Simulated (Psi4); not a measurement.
# U-wB97M-V/def2-TZVPP run of GeH2Cl (SMILES [Cl][GeH2]), part 2 of 2

Psi4 1.11. Earlier steps stand in the parts before.

## Step 3: The distorted shape, same level

File input.json:

```json
{
 "schema_name": "qcschema_input",
 "schema_version": 1,
 "molecule": {
  "schema_name": "qcschema_molecule",
  "schema_version": 2,
  "symbols": ["Cl", "Ge", "H", "H"],
  "geometry": [-5.47757715, 1.72012887, 3.5935032, 0.20163378, -0.85245545, -0.26758522, 0.13738309, 0.4905729, -2.8614233, 2.61424712, -0.21486186, 1.25156561],
  "molecular_charge": 0,
  "molecular_multiplicity": 2,
  "fix_symmetry": "c1"
 },
 "driver": "energy",
 "model": {
  "method": "wb97m-v",
  "basis": "def2-TZVPP"
 },
 "keywords": {
  "reference": "uks",
  "puream": true,
  "e_convergence": 1e-09,
  "d_convergence": 1e-08,
  "scf_type": "pk",
  "dft_radial_points": 99,
  "dft_spherical_points": 590,
  "maxiter": 200
 }
}
```

Command:

```
$ psi4 --qcschema input.json -n 1 --memory 1600MB
```

stdout:

```text
Psi4 1.11 release

   => Loading Basis Set <=

    Name: DEF2-TZVPP
    Role: ORBITAL
    Keyword: BASIS

         ---------------------------------------------------------
                                   SCF
                              UKS Reference
                        1 Threads,   1525 MiB Core
         ---------------------------------------------------------

  ==> Geometry <==

    Molecular point group: c1
    Full point group: C1

    Geometry (in Bohr), charge = 0, multiplicity = 2:

       Center              X                  Y                   Z               Mass
    ------------   -----------------  -----------------  -----------------  -----------------
         CL          -3.909880893884     1.743443359430     2.653443015130    34.968852682000
         GE           1.769330036116    -0.829140960570    -1.207645404870    73.921177761000
         H            1.705079346116     0.513887389430    -3.801483484870     1.007825032230
         H            4.181943376116    -0.191547370570     0.311505425130     1.007825032230

  Running in c1 symmetry.

  Rotational constants: A =      3.85032  B =      0.04628  C =      0.04599 [cm^-1]
  Rotational constants: A = 115429.60828  B =   1387.44516  C =   1378.86050 [MHz]
  Nuclear repulsion =  100.226493983364989

  Charge       = 0
  Multiplicity = 2
  Electrons    = 51
  Nalpha       = 26
  Nbeta        = 25

  ==> Algorithm <==

  SCF Algorithm Type is PK.
  DIIS enabled.
  MOM disabled.
  Fractional occupation disabled.
  Guess Type is SAD.
  Energy threshold   = 1.00e-09
  Density threshold  = 1.00e-08
  Integral threshold = 1.00e-12

  ==> Primary Basis <==

  Basis Set: DEF2-TZVPP
    Blend: DEF2-TZVPP
    Number of shells: 42
    Number of basis functions: 118
    Number of Cartesian functions: 133
    Spherical Harmonics?: true
    Max angular momentum: 3

  ==> DFT Potential <==

   => LibXC <=

    Version 7.1.2

   => Composite Functional: WB97M-V <=

    wB97M-V Hyb-GGA Exchange-Correlation Functional

    Deriv               =              1
    GGA                 =           TRUE
    Meta                =           TRUE

    Exchange Hybrid     =           TRUE
    MP2 Hybrid          =          FALSE

   => Exchange-Correlation Functionals <=

    1.0000   wB97M-V exchange-correlation functional

   => Exact (HF) Exchange <=

    0.8500            HF,LR [omega = 0.3000]
    0.1500               HF

   => LibXC Density Thresholds  <==

    XC_HYB_MGGA_XC_WB97M_V:  1.00E-13

   => VV10 Non-Local Parameters <=

    VV10 B              =     6.0000E+00
    VV10 C              =     1.0000E-02

   => Molecular Quadrature <=

    Radial Scheme          =       TREUTLER
    Pruning Scheme         =           NONE
    Nuclear Scheme         =       TREUTLER

    Blocking Scheme        =         OCTREE
    BS radius alpha        =              1
    Pruning alpha          =              1
    Radial Points          =             99
    Spherical Points       =            590
    Total Points           =         220737
    Total Blocks           =           1695
    Max Points             =            256
    Max Functions          =            103
    Weights Tolerance      =       1.00E-15

  ==> Integral Setup <==

  Using in-core PK algorithm.
   Calculation information:
      Number of atoms:                   4
      Number of AO shells:              42
      Number of primitives:             81
      Number of atomic orbitals:       133
      Number of basis functions:       118

      Integral cutoff                 1.00e-12
      Number of threads:                 1

  Performing in-core PK
  Using 73952193 doubles for integral storage.
  We computed 278017 shell quartets total.
  Whereas there are 408156 unique shell quartets.

  Computing range-separated integrals for PK
  We computed 278017 wK shell quartets total.
  Whereas there are 408156 wK unique shell quartets.

  ==> DiskJK: Disk-Based J/K Matrices <==

    J tasked:                  Yes
    K tasked:                  Yes
    wK tasked:                 Yes
    Omega:               3.000E-01
    Memory [MiB]:             1029
    Schwarz Cutoff:          1E-12

  Cached 9.1% of DFT collocation blocks in 0.118 [GiB].

  Minimum eigenvalue in the overlap matrix is 6.7372001324E-03.
  Reciprocal condition number of the overlap matrix is 1.5682496881E-03.
    Using symmetric orthogonalization.

  ==> Pre-Iterations <==

  SCF Guess: Superposition of Atomic Densities via on-the-fly atomic UHF (no occupation information).

   -------------------------
    Irrep   Nso     Nmo
   -------------------------
     A        118     118
   -------------------------
    Total     118     118
   -------------------------

  ==> Iterations <==

                        Total Energy        Delta E     RMS |[F,P]|

   @UKS iter SAD: -2534.19386856708206   -2.53419e+03   0.00000e+00
   @UKS iter   1: -2536.66697056320663   -2.47310e+00   2.53058e-02 DIIS/ADIIS
   @UKS iter   2: -2535.23205888536222    1.43491e+00   4.02956e-02 DIIS/ADIIS
   @UKS iter   3: -2538.12767834986926   -2.89562e+00   1.86380e-03 DIIS/ADIIS
   @UKS iter   4: -2538.13741284253729   -9.73449e-03   4.44189e-04 DIIS/ADIIS
   @UKS iter   5: -2538.13940157318530   -1.98873e-03   1.60977e-04 DIIS/ADIIS
   @UKS iter   6: -2538.14033536878969   -9.33796e-04   9.51285e-05 DIIS
   @UKS iter   7: -2538.14134209180702   -1.00672e-03   5.60209e-05 DIIS
   @UKS iter   8: -2538.14173552787724   -3.93436e-04   3.13266e-05 DIIS
   @UKS iter   9: -2538.14185604814293   -1.20520e-04   2.67706e-05 DIIS
   @UKS iter  10: -2538.14195793828139   -1.01890e-04   2.51861e-05 DIIS
   @UKS iter  11: -2538.14213248734086   -1.74549e-04   2.43059e-05 DIIS
   @UKS iter  12: -2538.14253490536294   -4.02418e-04   2.11426e-05 DIIS
   @UKS iter  13: -2538.14268248270537   -1.47577e-04   1.88310e-05 DIIS
   @UKS iter  14: -2538.14312760852636   -4.45126e-04   3.49900e-05 DIIS
   @UKS iter  15: -2538.14312083631103    6.77222e-06   2.39283e-05 DIIS
   @UKS iter  16: -2538.14320295801690   -8.21217e-05   5.72260e-05 DIIS
   @UKS iter  17: -2538.14321867011222   -1.57121e-05   4.63735e-05 DIIS
   @UKS iter  18: -2538.14323413411603   -1.54640e-05   3.66741e-05 DIIS
   @UKS iter  19: -2538.14325650712681   -2.23730e-05   1.46430e-05 DIIS
   @UKS iter  20: -2538.14326877389522   -1.22668e-05   6.59657e-06 DIIS
   @UKS iter  21: -2538.14326933831899   -5.64424e-07   1.19909e-05 DIIS
   @UKS iter  22: -2538.14327158943070   -2.25111e-06   1.48796e-06 DIIS
   @UKS iter  23: -2538.14327176886354   -1.79433e-07   4.75441e-06 DIIS
   @UKS iter  24: -2538.14327219081270   -4.21949e-07   5.32752e-07 DIIS
   @UKS iter  25: -2538.14327221019767   -1.93850e-08   3.33953e-07 DIIS
   @UKS iter  26: -2538.14327221638268   -6.18502e-09   8.58352e-08 DIIS
   @UKS iter  27: -2538.14327221707117   -6.88487e-10   4.00360e-08 DIIS
   @UKS iter  28: -2538.14327221731219   -2.41016e-10   1.75785e-08 DIIS
   @UKS iter  29: -2538.14327221733720   -2.50111e-11   8.00465e-09 DIIS
  Energy and wave function converged.

  ==> Post-Iterations <==

   Electrons on quadrature grid:
      Nalpha   =   26.0000000006 ; deviation = 5.640e-10
      Nbeta    =   25.0000000077 ; deviation = 7.701e-09
      Ntotal   =   51.0000000083 ; deviation = 8.265e-09

   @Spin Contamination Metric:   1.110334288E-01
   @S^2 Expected:                7.500000000E-01
   @S^2 Observed:                8.610334288E-01
   @S   Expected:                5.000000000E-01
   @S   Observed:                5.000000000E-01

    Orbital Energies [Eh]
    ---------------------

    Alpha Occupied:

       1A   -399.378275     2A   -101.877081     3A    -50.106016
       4A    -44.512437     5A    -44.508637     6A    -44.508528
       7A     -9.645808     8A     -7.359894     9A     -7.340823
      10A     -7.340775    11A     -6.437468    12A     -4.579883
      13A     -4.567637    14A     -4.566694    15A     -1.372119
      16A     -1.368150    17A     -1.367276    18A     -1.360107
      19A     -1.357727    20A     -0.918246    21A     -0.665169
      22A     -0.468623    23A     -0.453720    24A     -0.416607
      25A     -0.416185    26A     -0.340242

    Alpha Virtual:

      27A     -0.057187    28A      0.086629    29A      0.109286
      30A      0.198209    31A      0.231613    32A      0.239122
      33A      0.243552    34A      0.247284    35A      0.340689
      36A      0.362465    37A      0.400695    38A      0.427820
      39A      0.446875    40A      0.463031    41A      0.465312
      42A      0.476456    43A      0.517145    44A      0.518263
      45A      0.537817    46A      0.538899    47A      0.542101
      48A      0.559967    49A      0.708999    50A      0.727856
      51A      0.792123    52A      0.804407    53A      0.884856
      54A      0.950432    55A      0.954669    56A      1.001562
      57A      1.003614    58A      1.053837    59A      1.094983
      60A      1.179346    61A      1.215152    62A      1.262906
      63A      1.308527    64A      1.364747    65A      1.425682
      66A      1.522774    67A      1.532620    68A      1.796185
      69A      1.799604    70A      1.821810    71A      1.823290
      72A      1.827170    73A      2.145199    74A      2.150261
      75A      2.150400    76A      2.166133    77A      2.166217
      78A      2.193159    79A      2.193163    80A      2.280296
      81A      2.290070    82A      2.302440    83A      2.420984
      84A      2.422125    85A      2.663949    86A      2.669697
      87A      2.675323    88A      2.728005    89A      2.728106
      90A      3.206048    91A      3.235838    92A      3.281536
      93A      3.325475    94A      3.427002    95A      3.498469
      96A      3.556744    97A      3.593972    98A      3.756702
      99A      3.774092   100A      3.778985   101A      3.902791
     102A      3.920102   103A      3.972102   104A      3.994929
     105A      4.078767   106A      4.349970   107A      4.469246
     108A      4.953457   109A      6.187079   110A      8.139248
     111A      8.141131   112A      8.154606   113A      8.159223
     114A      8.159363   115A     10.851706   116A     10.860091
     117A     10.867063   118A     23.933337

    Beta Occupied:

       1A   -399.377907     2A   -101.870623     3A    -50.105886
       4A    -44.512352     5A    -44.508403     6A    -44.508130
       7A     -9.640552     8A     -7.339580     9A     -7.336851
      10A     -7.336804    11A     -6.436948    12A     -4.579495
      13A     -4.567444    14A     -4.565764    15A     -1.371528
      16A     -1.367781    17A     -1.366363    18A     -1.359271
      19A     -1.356896    20A     -0.877520    21A     -0.658894
      22A     -0.464335    23A     -0.401834    24A     -0.401288
      25A     -0.321636

    Beta Virtual:

      26A     -0.136142    27A     -0.054037    28A      0.088270
      29A      0.114070    30A      0.199577    31A      0.232941
      32A      0.241401    33A      0.247404    34A      0.249214
      35A      0.349861    36A      0.366978    37A      0.404951
      38A      0.430991    39A      0.454367    40A      0.469203
      41A      0.470755    42A      0.490046    43A      0.545330
      44A      0.547884    45A      0.550882    46A      0.554311
      47A      0.565526    48A      0.574996    49A      0.724108
      50A      0.730625    51A      0.794794    52A      0.806823
      53A      0.888272    54A      0.955595    55A      0.958576
      56A      1.004872    57A      1.008916    58A      1.059122
      59A      1.100436    60A      1.184146    61A      1.216580
      62A      1.267547    63A      1.310090    64A      1.369040
      65A      1.432420    66A      1.525603    67A      1.536554
      68A      1.830244    69A      1.830357    70A      1.836090
      71A      1.838252    72A      1.873189    73A      2.199556
      74A      2.199664    75A      2.200997    76A      2.201006
      77A      2.201714    78A      2.201715    79A      2.209002
      80A      2.308974    81A      2.309433    82A      2.369636
      83A      2.432764    84A      2.433478    85A      2.670907
      86A      2.671114    87A      2.689259    88A      2.725003
      89A      2.735862    90A      3.212855    91A      3.243204
      92A      3.288584    93A      3.333303    94A      3.434154
      95A      3.510978    96A      3.566644    97A      3.604371
      98A      3.764964    99A      3.781097   100A      3.787864
     101A      3.909485   102A      3.928867   103A      3.982436
     104A      3.999775   105A      4.085627   106A      4.360030
     107A      4.476940   108A      4.959530   109A      6.189941
     110A      8.149625   111A      8.150840   112A      8.160047
     113A      8.160381   114A      8.167514   115A     10.863793
     116A     10.865311   117A     10.893358   118A     23.940454

    Final Occupation by Irrep:
              A
    DOCC [    25 ]
    SOCC [     1 ]
    NA   [    26 ]
    NB   [    25 ]

  @UKS Final Energy: -2538.14327221733720

   => Energetics <=

    Nuclear Repulsion Energy =            100.2264939833649890
    One-Electron Energy =               -3730.2091569038611851
    Two-Electron Energy =                1176.7701536085542102
    DFT Exchange-Correlation Energy =     -85.1464577079059097
    Empirical Dispersion Energy =           0.0000000000000000
    VV10 Nonlocal Energy =                  0.2156948025110224
    Total Energy =                      -2538.1432722173371985

  UHF NO Occupations:
  HONO-2 :   24  A 1.9995245
  HONO-1 :   25  A 1.9437512
  HONO-0 :   26  A 1.0000000
  LUNO+0 :   27  A 0.0562488
  LUNO+1 :   28  A 0.0004755
  LUNO+2 :   29  A 0.0001662
  LUNO+3 :   30  A 0.0000853

Computation Completed

Properties will be evaluated at   0.000000,   0.000000,   0.000000 [a0]

Properties computed using the SCF density matrix

 Multipole Moments:

 ------------------------------------------------------------------------------------
     Multipole            Electronic (a.u.)      Nuclear  (a.u.)        Total (a.u.)
 ------------------------------------------------------------------------------------

 L = 1.  Multiply by 2.5417464519 to convert [e a0] to [Debye]
 Dipole X            :          5.0015062           -3.9623913            1.0391148
 Dipole Y            :         -3.7733585            3.4283664           -0.3449921
 Dipole Z            :         -3.6587474            2.9739002           -0.6848472
 Magnitude           :                                                    1.2914313

 ------------------------------------------------------------------------------------

	total time  =        107 seconds =       1.78 minutes

    Psi4 run time: 0:01:47.47
```

The result, in JSON:

```text
{
 "driver": "energy",
 "model": {
  "method": "wb97m-v",
  "basis": "def2-TZVPP"
 },
 "success": true,
 "return_result": -2538.143272217337,
 "properties": {
  "calcinfo_nbasis": 118,
  "calcinfo_nmo": 118,
  "calcinfo_nalpha": 26,
  "calcinfo_nbeta": 25,
  "calcinfo_natom": 4,
  "nuclear_repulsion_energy": 100.22649398336499,
  "return_energy": -2538.143272217337,
  "scf_one_electron_energy": -3730.209156903861,
  "scf_two_electron_energy": 1176.7701536085542,
  "scf_vv10_energy": 0.21569480251102244,
  "scf_xc_energy": -85.14645770790591,
  "scf_dipole_moment": [1.0391148449644927, -0.3449921047555513, -0.6848472070721838],
  "scf_total_energy": -2538.143272217337,
  "scf_iterations": 29
 }
}
```

Run time: 1.8 min. Hardware: 1 thread of Intel Xeon 6975P-C (Granite Rapids), shared host; peak memory 0.91 GiB.

## Step 4: What came out

The summary covers parts 1 to 2.

Level: U-wB97M-V/def2-TZVPP.

```
                                                           quantity           value
                                          first shape: total energy  -2538.26570 Eh
                                         first shape: dipole moment          1.83 D
                    first shape: HOMO energy (highest over α and β)        -8.64 eV
                     first shape: LUMO energy (lowest over α and β)        -1.47 eV
                                                  first shape: ⟨S²⟩           0.752
                                      distorted shape: total energy  -2538.14327 Eh
                                     distorted shape: dipole moment          3.28 D
                distorted shape: HOMO energy (highest over α and β)        -8.75 eV
                 distorted shape: LUMO energy (lowest over α and β)        -3.70 eV
                                              distorted shape: ⟨S²⟩           0.861
energy change with the Cl1–Ge2 bond stretched from 2.156 to 3.881 Å        3.331 eV
```

In words: With the Cl1–Ge2 bond stretched from 2.156 to 3.881 Å the energy rises by 3.33 eV (321 kJ/mol). The first shape isn't relaxed at this level, so the change isn't measured from a minimum. ⟨S²⟩ (distorted shape) is 0.86 where a pure doublet has 0.75: the reference is spin-contaminated.
